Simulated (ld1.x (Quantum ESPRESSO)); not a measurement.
# A PAW potential for Cu, from input to tests

Task: generate the file, and judge it by its errors in other configurations, its logarithmic derivatives, its ghosts and its cutoff.

Program: ld1.x (Quantum ESPRESSO) 7.5. Reference atom: PBEsol, scalar-relativistic, spherical and spin-unpolarised. All values are calculated.

## (1) Starting point

Typed settings, in words:

| Property | Result |
| --- | --- |
| element | copper (Cu, Z = 29) |
| type | PAW |
| frozen core | [Ne] |
| valence charge | 19 |
| reference configuration | 3s2 3p6 3d10 4s0.5 4p0 (charge +0.5) |
| partial waves | 3s (bound): rcut 0.95, rcutus 1.05 bohr; 4s (bound): rcut 0.95, rcutus 1.05 bohr; 3p (bound): rcut 1.25, rcutus 1.60 bohr; 4p (bound, empty): rcut 1.25, rcutus 1.60 bohr; 3d (bound): rcut 1.60, rcutus 1.80 bohr; 3d channel at -0.05 Ry: rcut 1.60, rcutus 1.80 bohr |
| local potential | all-electron potential smoothed inside 1.00 bohr (lloc = -1) |
| core correction | Bessel-smoothed model core inside 0.85 bohr |
| augmentation charge | PSQ, radius 0.80 bohr |

The nodes and maxima of the atom's own shells, from an earlier all-electron run, set the scale for the radii.

All-electron outer shells of the reference configuration (PBEsol, scalar-relativistic, ld1.x):

```csv
shell,level (eV),outermost node (bohr),outermost maximum (bohr)
2s,-1065.40,0.07,0.20
2p,-920.39,–,0.16
3s,-118.48,0.29,0.61
3p,-76.09,0.26,0.62
3d,-9.14,–,0.60
4s,-8.06,0.89,2.19
4p,-3.33,0.97,3.07
```

## (2) Generation

Contents of Cu.in:

```
 &input
   title='Cu', zed=29., rel=1, dft='PBESOL', iswitch=3,
   config='[Ar] 3d10 4s0.5 4p0',
   nld=3, rlderiv=1.95, eminld=-11.0, emaxld=5.0, deld=0.04
 /
 &inputp
   pseudotype=3, lpaw=.true., tm=.true., lloc=-1, rcloc=1.00,
   nlcc=.true., new_core_ps=.true., rcore=0.85,
   which_augfun='PSQ', rmatch_augfun=0.80,
   file_pseudopw='Cu.UPF', file_wfcaegen='ae.wfc', file_wfcncgen='nc.wfc', file_beta='beta', file_chi='chi', file_wfcusgen='us.wfc'
 /
6
3S  1  0   2.00   0.00  0.95  1.05  0.0
4S  2  0   0.50   0.00  0.95  1.05  0.0
3P  2  1   6.00   0.00  1.25  1.60  0.0
4P  3  1   0.00   0.00  1.25  1.60  0.0
3D  3  2  10.00   0.00  1.60  1.80  0.0
3D  3  2   0.00  -0.05  1.60  1.80  0.0
 &test
   configts(1)='3s2 3p6 3d10 4s0.5 4p0'
 /
```

The run is started by

```sh
ld1.x < Cu.in > Cu.out
```

What the program wrote to Cu.out (without the banner and most projector matrices):

```text
     Program LD1 v.7.5
     --------------------------- All-electron run ----------------------------

     Cu
     scalar relativistic calculation

     atomic number is 29.00
     dft =PBESOL   lsd =0 sic =0 latt =0  beta=0.20 tr2=1.0E-14
     Exchange-correlation= PBESOL
                           (   1   4  10   8   0   0   0)
     mesh =1199 r(mesh) = 100.25372 a.u. xmin = -7.00 dx = 0.01250
     1 Ry =  13.60569312 eV, c = 137.03599908

     n l     nl                  e(Ry)          e(Ha)          e(eV)
     1 0     1S 1( 2.00)      -650.2462      -325.1231     -8847.0508
     2 0     2S 1( 2.00)       -78.3056       -39.1528     -1065.4021
     2 1     2P 1( 6.00)       -67.6474       -33.8237      -920.3892
     3 0     3S 1( 2.00)        -8.7079        -4.3539      -118.4764
     3 1     3P 1( 6.00)        -5.5923        -2.7962       -76.0875
     3 2     3D 1(10.00)        -0.6721        -0.3360        -9.1439
     4 0     4S 1( 0.50)        -0.5925        -0.2962        -8.0609
     4 1     4P 1( 0.00)        -0.2445        -0.1222        -3.3262

     final scf error:  4.5E-15 reached in  26 iterations

     Etot =   -3306.750637 Ry,   -1653.375319 Ha,  -44990.634404 eV

     Ekin =    3355.593526 Ry,    1677.796763 Ha,   45655.175758 eV
     Encl =   -7957.022143 Ry,   -3978.511071 Ha, -108260.801447 eV
     Eh   =    1426.833347 Ry,     713.416674 Ha,   19413.056661 eV
     Exc  =    -132.155368 Ry,     -66.077684 Ha,   -1798.065376 eV

     normalization and overlap integrals

     s(1S/1S) =  1.000000  <r> =   0.0522  <r2> =    0.0037  r(max) =   0.0341
     s(2S/2S) =  1.000000  <r> =   0.2354  <r2> =    0.0654  r(max) =   0.1960
     s(2P/2P) =  1.000000  <r> =   0.2065  <r2> =    0.0523  r(max) =   0.1585
     s(3S/3S) =  1.000000  <r> =   0.7129  <r2> =    0.5881  r(max) =   0.6112
     s(3P/3P) =  1.000000  <r> =   0.7505  <r2> =    0.6672  r(max) =   0.6189
     s(3D/3D) =  1.000000  <r> =   1.0302  <r2> =    1.4902  r(max) =   0.6036
     s(4S/4S) =  1.000000  <r> =   2.7298  <r2> =    8.6908  r(max) =   2.1874
     s(4P/4P) =  1.000000  <r> =   3.9720  <r2> =   18.7868  r(max) =   3.0655

     ------------------------ End of All-electron run ------------------------

     --------------------- Generating PAW atomic setup --------------------

      Generating local potential from pseudized AE potential:
      Matching radius rcloc =   1.0000

      Local pseudo, rcloc= 1.008 Estimated cut-off energy=    24.43 Ry

      Computing core charge for nlcc:

       r > 0.86 : true rho core
      Core charge pseudized with two Bessel functions
      Integrated core pseudo-charge :   0.08
      Wfc-us  3S rcutus= 1.059  Estimated cut-off energy=    46.88 Ry
      Wfc-us  4S rcutus= 1.059  Estimated cut-off energy=    91.69 Ry
      Wfc-us  3P rcutus= 1.580  Estimated cut-off energy=    34.91 Ry
      Wfc-us  4P rcutus= 1.580  Estimated cut-off energy=    66.26 Ry
      Wfc-us  3D rcutus= 1.791  Estimated cut-off energy=    36.52 Ry
      Wfc-us  3D rcutus= 1.791  Estimated cut-off energy=    57.65 Ry

     Required augmentation: PSQ   radius:    0.800000

     Q pseudized with Bessel functions
     Expected ecutrho=     582.9951 due to l1=  2   l2=  2

     Estimated PAW energy = -483.639626 Ryd

     The PAW screened D coefficients
    11.08321     3.44530     0.00000     0.00000     0.00000     0.00000
     3.44530     0.96549     0.00000     0.00000     0.00000     0.00000
     0.00000     0.00000    -4.18116     0.77727     0.00000     0.00000
     0.00000     0.00000     0.77727     0.20043     0.00000     0.00000
     0.00000     0.00000     0.00000     0.00000    -1.08396    -0.52768
     0.00000     0.00000     0.00000     0.00000    -0.52768    -0.33958

     The PAW descreened D coefficients (US)
    -0.17278    -0.53571     0.00000     0.00000     0.00000     0.00000
    -0.53571    -0.40157     0.00000     0.00000     0.00000     0.00000
     0.00000     0.00000     6.79417    -0.31492     0.00000     0.00000
     0.00000     0.00000    -0.31492    -2.48531     0.00000     0.00000
     0.00000     0.00000     0.00000     0.00000     9.44466     5.54227
     0.00000     0.00000     0.00000     0.00000     5.54227     3.12112

     ------------------- End of pseudopotential generation -------------------

     [... the all-electron block is printed once more ...]


     Computing logarithmic derivative in   1.94250
     Computing logarithmic derivative in   1.94250
     Computing the partial wave expansion
     R is outside the sphere for l=    0 j= 0.00
     R is outside the sphere for l=    0 j= 0.00
     R is outside the sphere for l=    1 j= 0.00
     R is outside the sphere for l=    1 j= 0.00
     R is outside the sphere for l=    2 j= 0.00
     R is outside the sphere for l=    2 j= 0.00

     ---------------------- Testing the pseudopotential ----------------------

     Cu
     scalar relativistic calculation

     atomic number is 29.00   valence charge is 19.00
     dft = SLA  PW   PSX  PSC   lsd =0 sic =0 latt =0  beta=0.20 tr2=1.0E-14
     mesh =1199 r(mesh) = 100.25372 xmin = -7.00 dx = 0.01250

     n l     nl             e AE (Ry)        e PS (Ry)    De AE-PS (Ry)
     1 0     3S   1( 2.00)       -8.70785       -8.70784       -0.00001
     2 1     3P   1( 6.00)       -5.59233       -5.59232       -0.00000
     3 2     3D   1(10.00)       -0.67206       -0.67207        0.00000
     2 0     4S   1( 0.50)       -0.59247       -0.59246       -0.00000
     3 1     4P   1( 0.00)       -0.24447       -0.24448        0.00000

     eps = 8.8E-15  iter = 32

     Etot =   -3306.750637 Ry,   -1653.375319 Ha,  -44990.634404 eV
     Etotps =  -483.639604 Ry,    -241.819802 Ha,   -6580.252039 eV

     Ekin =     438.270134 Ry,     219.135067 Ha,    5962.968955 eV
     Encl =   -1137.347370 Ry,    -568.673685 Ha,  -15474.399297 eV
     Ehrt =     347.593053 Ry,     173.796526 Ha,    4729.244405 eV
     Ecxc =    -132.155421 Ry,     -66.077710 Ha,   -1798.066102 eV
     (Ecc =      -0.064818 Ry,      -0.032409 Ha,      -0.881894 eV)

     ---------------------- End of pseudopotential test ----------------------
```

Run time: 5 s. Hardware: 1 thread, shared host. (Generation and the later configuration tests together.)

Partial waves on a coarse radial grid (AE all-electron, PS pseudo):

```csv
r (bohr),4s AE,4s PS
0.090,0.0692,-0.1531
0.180,0.1580,-0.2839
0.270,0.0212,-0.3748
0.360,-0.1437,-0.4165
0.450,-0.2463,-0.4090
0.540,-0.2737,-0.3600
0.630,-0.2419,-0.2817
0.720,-0.1726,-0.1872
0.810,-0.0833,-0.0867
0.900,0.0133,0.0132
0.990,0.1094,0.1095
1.080,0.2001,0.2001
1.170,0.2829,0.2829
1.260,0.3565,0.3565
1.350,0.4206,0.4206
1.440,0.4754,0.4754
1.530,0.5215,0.5215
1.620,0.5594,0.5594
1.710,0.5897,0.5897
1.800,0.6133,0.6133
1.890,0.6309,0.6309
1.980,0.6431,0.6431
2.070,0.6504,0.6504
2.160,0.6537,0.6537
2.250,0.6531,0.6531
2.340,0.6494,0.6494
```

## (3) Configuration tests

Contents of Cu.test.in:

```
 &input
   title='Cu', zed=29., rel=1, dft='PBESOL', iswitch=2,
   config='[Ar] 3d10 4s0.5 4p0'
 /
 &test
   file_pseudo='Cu.UPF', nconf=8,
   configts(1)='3s2 3p6 3d10 4s0.5 4p0',
   configts(2)='3s2 3p6 3d10 4s1 4p0',
   configts(3)='3s2 3p6 3d10 4s0 4p0',
   configts(4)='3s2 3p6 3d9 4s0 4p0',
   configts(5)='3s2 3p6 3d8 4s0 4p0',
   configts(6)='3s2 3p5 3d10 4s1 4p0',
   configts(7)='3s2 3p6 3d9 4s2 4p0',
   configts(8)='3s2 3p6 3d7 4s0 4p0'
 /
```

The run is started by

```sh
ld1.x < Cu.test.in > Cu.test.out
```

Cu.test.out, the pseudopotential blocks, each with the warnings that came before it:

```text
     Warning: convergence not achieved
     ---------------------- Testing the pseudopotential ----------------------

     Cu
     scalar relativistic calculation

     atomic number is 29.00   valence charge is 19.00
     dft =SLA  PW   PSX  PSC   lsd =0 sic =0 latt =0  beta=0.20 tr2=1.0E-14
     mesh =1199 r(mesh) = 100.25372 xmin = -7.00 dx = 0.01250

     n l     nl             e AE (Ry)        e PS (Ry)    De AE-PS (Ry)
     1 0     3S   1( 2.00)       -8.70785       -8.70784       -0.00001
     2 1     3P   1( 6.00)       -5.59233       -5.59232       -0.00000
     3 2     3D   1(10.00)       -0.67206       -0.67207        0.00000
     2 0     4S   1( 0.50)       -0.59247       -0.59246       -0.00000
     3 1     4P   1( 0.00)       -0.24447       -0.24448        0.00000

     eps = 1.9E-13  iter =201

     Etot =   -3306.750637 Ry,   -1653.375319 Ha,  -44990.634404 eV
     Etotps =  -483.639604 Ry,    -241.819802 Ha,   -6580.252041 eV

     Ekin =     438.270134 Ry,     219.135067 Ha,    5962.968952 eV
     Encl =   -1137.347370 Ry,    -568.673685 Ha,  -15474.399297 eV
     Ehrt =     347.593053 Ry,     173.796526 Ha,    4729.244405 eV
     Ecxc =    -132.155421 Ry,     -66.077710 Ha,   -1798.066102 eV
     (Ecc =      -0.064818 Ry,      -0.032409 Ha,      -0.881894 eV)

     ---------------------- End of pseudopotential test ----------------------

     ---------------------- Testing the pseudopotential ----------------------

     Cu
     scalar relativistic calculation

     atomic number is 29.00   valence charge is 19.00
     dft =SLA  PW   PSX  PSC   lsd =0 sic =0 latt =0  beta=0.20 tr2=1.0E-14
     mesh =1199 r(mesh) = 100.25372 xmin = -7.00 dx = 0.01250

     n l     nl             e AE (Ry)        e PS (Ry)    De AE-PS (Ry)
     1 0     3S   1( 2.00)       -8.40851       -8.40976        0.00125
     2 1     3P   1( 6.00)       -5.29178       -5.29289        0.00112
     3 2     3D   1(10.00)       -0.37181       -0.37239        0.00058
     2 0     4S   1( 1.00)       -0.33866       -0.33828       -0.00038
     3 1     4P   1( 0.00)       -0.04672       -0.04689        0.00017

     eps = 2.9E-15  iter = 97

     Etot =   -3306.982469 Ry,   -1653.491235 Ha,  -44993.788637 eV
     Etotps =  -483.871354 Ry,    -241.935677 Ha,   -6583.405160 eV
     dEtot_ae =      -0.231832 Ry
     dEtot_ps =      -0.231750 Ry,   Delta E=      -0.000082 Ry

     Ekin =     438.165925 Ry,     219.082962 Ha,    5961.551108 eV
     Encl =   -1142.964466 Ry,    -571.482233 Ha,  -15550.823774 eV
     Ehrt =     353.219647 Ry,     176.609824 Ha,    4805.798127 eV
     Ecxc =    -132.292461 Ry,     -66.146230 Ha,   -1799.930620 eV
     (Ecc =      -0.064818 Ry,      -0.032409 Ha,      -0.881894 eV)

     ---------------------- End of pseudopotential test ----------------------

     Warning: convergence not achieved
     ---------------------- Testing the pseudopotential ----------------------

     Cu
     scalar relativistic calculation

     atomic number is 29.00   valence charge is 19.00
     dft =SLA  PW   PSX  PSC   lsd =0 sic =0 latt =0  beta=0.20 tr2=1.0E-14
     mesh =1199 r(mesh) = 100.25372 xmin = -7.00 dx = 0.01250

     n l     nl             e AE (Ry)        e PS (Ry)    De AE-PS (Ry)
     1 0     3S   1( 2.00)       -9.03905       -9.03752       -0.00153
     2 1     3P   1( 6.00)       -5.92482       -5.92344       -0.00138
     3 2     3D   1(10.00)       -1.00265       -1.00195       -0.00071
     2 0     4S   1( 0.00)       -0.86543       -0.86610        0.00067
     3 1     4P   1( 0.00)       -0.46986       -0.47082        0.00096

     eps = 8.9E-13  iter =201

     Etot =   -3306.386894 Ry,   -1653.193447 Ha,  -44985.685432 eV
     Etotps =  -483.275668 Ry,    -241.637834 Ha,   -6575.300433 eV
     dEtot_ae =       0.363743 Ry
     dEtot_ps =       0.363936 Ry,   Delta E=      -0.000194 Ry

     Ekin =     438.295505 Ry,     219.147753 Ha,    5963.314143 eV
     Encl =   -1131.088801 Ry,    -565.544400 Ha,  -15389.247119 eV
     Ehrt =     341.532351 Ry,     170.766176 Ha,    4646.784362 eV
     Ecxc =    -132.014724 Ry,     -66.007362 Ha,   -1796.151819 eV
     (Ecc =      -0.064818 Ry,      -0.032409 Ha,      -0.881894 eV)

     ---------------------- End of pseudopotential test ----------------------
```

5 tests gave no usable energy difference (3s2 3p6 3d9 4s0 4p0; 3s2 3p6 3d8 4s0 4p0; 3s2 3p5 3d10 4s1 4p0; 3s2 3p6 3d9 4s2 4p0; others); the test run stopped with "negative rho".

Energies count from the reference configuration 3s2 3p6 3d10 4s0.5 4p0; the error is all-electron less pseudo. A star marks tests that logged a warning.

```csv
valence configuration,charge,ΔE all-electron (eV),error AE − PS (meV)
3s2 3p6 3d10 4s1 4p0,0,-3.154,-1.1
3s2 3p6 3d10 4s0 4p0 *,+1,4.949,-2.6
```

## (4) Scattering by logarithmic derivatives

Taken from the files of the generation run. The phase is arctan(r·u′/u) with u = r·R, unwrapped, with energies in Ry. A pole is an energy at which the radial function vanishes at the test radius. The pseudo phase is shifted by a multiple of π to meet the all-electron one at the reference energy. Levels narrower than the energy grid can be missing from the poles. Left out: p, where the overlap operator is not positive , so their phases aren't trusted. The last column is the largest difference on the grid between −1 and +1 Ry.

| channel | radius (bohr) | reference (Ry) | poles AE | poles PS | window around the reference with phases within 0.05 rad (Ry) | largest difference near zero (rad) |
| --- | --- | --- | --- | --- | --- | --- |
| s | 1.94 | -0.59 | -8.67, 4.19 | -8.67, 4.20 | the whole range | 0.000 |
| d | 1.94 | -0.67 | -0.32 | -0.32 | below 2.7 | 0.001 |

Phases (rad) along the scan:

```csv
E (Ry),d AE,d PS,s AE,s PS
-11.00,1.417,1.417,1.399,1.399
-10.52,1.414,1.413,1.393,1.393
-10.04,1.410,1.410,1.386,1.386
-9.56,1.406,1.406,1.375,1.375
-9.08,1.402,1.401,1.349,1.349
-8.60,1.397,1.397,-1.673,-1.673
-8.12,1.392,1.392,-1.749,-1.749
-7.64,1.387,1.386,-1.766,-1.766
-7.16,1.381,1.380,-1.777,-1.777
-6.68,1.374,1.374,-1.789,-1.789
-6.20,1.367,1.366,-1.801,-1.800
-5.72,1.359,1.358,-1.814,-1.814
-5.24,1.349,1.349,-1.829,-1.829
-4.76,1.338,1.337,-1.846,-1.846
-4.28,1.325,1.325,-1.867,-1.867
-3.80,1.310,1.309,-1.893,-1.893
-3.32,1.290,1.289,-1.926,-1.926
-2.84,1.264,1.264,-1.969,-1.969
-2.36,1.227,1.227,-2.028,-2.028
-1.88,1.167,1.166,-2.114,-2.114
-1.40,1.031,1.030,-2.249,-2.249
-0.92,0.300,0.299,-2.482,-2.482
-0.44,-1.467,-1.467,-2.903,-2.903
0.04,-1.725,-1.725,-3.502,-3.502
0.52,-1.834,-1.834,-3.982,-3.982
1.00,-1.923,-1.924,-4.255,-4.255
1.48,-2.025,-2.028,-4.410,-4.410
1.96,-2.169,-2.178,-4.508,-4.508
2.44,-2.408,-2.435,-4.574,-4.574
2.92,-2.836,-2.914,-4.624,-4.624
3.40,-3.455,-3.581,-4.662,-4.662
3.88,-3.951,-4.057,-4.694,-4.694
4.36,-4.228,-4.309,-4.722,-4.721
4.84,-4.384,-4.451,-4.746,-4.746
```

## (5) Cutoff and ghost test in a Bessel basis

A separate test, outside the generator: the pseudo-atom's Hamiltonian at the reference potential is diagonalised in spherical Bessel functions j_l(qr) that vanish at 20 bohr, with q² up to the cutoff.

No cutoffs are read. The overlap operator is not positive in p (lowest eigenvalue -14.292), so the test is not defined there. The ghost test is not conclusive.

## (6) Outcome

| quantity | value |
| --- | --- |
| cutoffs | not determined |
| bound ghosts | not determined |
| largest test error (AE − PS) | -2.6 meV, for 3s2 3p6 3d10 4s0 4p0 (one of 2 tests with a warning) (5 tests unsolved) |
| largest phase difference near zero energy, channels read | 0.001 rad |
| lowest eigenvalue of the overlap (Bessel basis) | -14.292 (p) |
| density cutoff estimated by the generator | 583 Ry |

What this shows: The overlap operator is not positive definite in p, so a plane-wave run would break down once the basis is large enough. By total energies transferability is very good where solved: the largest error is 2.6 meV on 4.9 eV, for 3s2 3p6 3d10 4s0 4p0. The test run broke off, so later configurations gave nothing; the verdict rests on few tests. No cutoffs are read. Ghosts could not be judged. Near zero energy the phases of the channels with partial waves that could be evaluated agree within 0.001 rad. All of this concerns the isolated atom, not yet a solid.
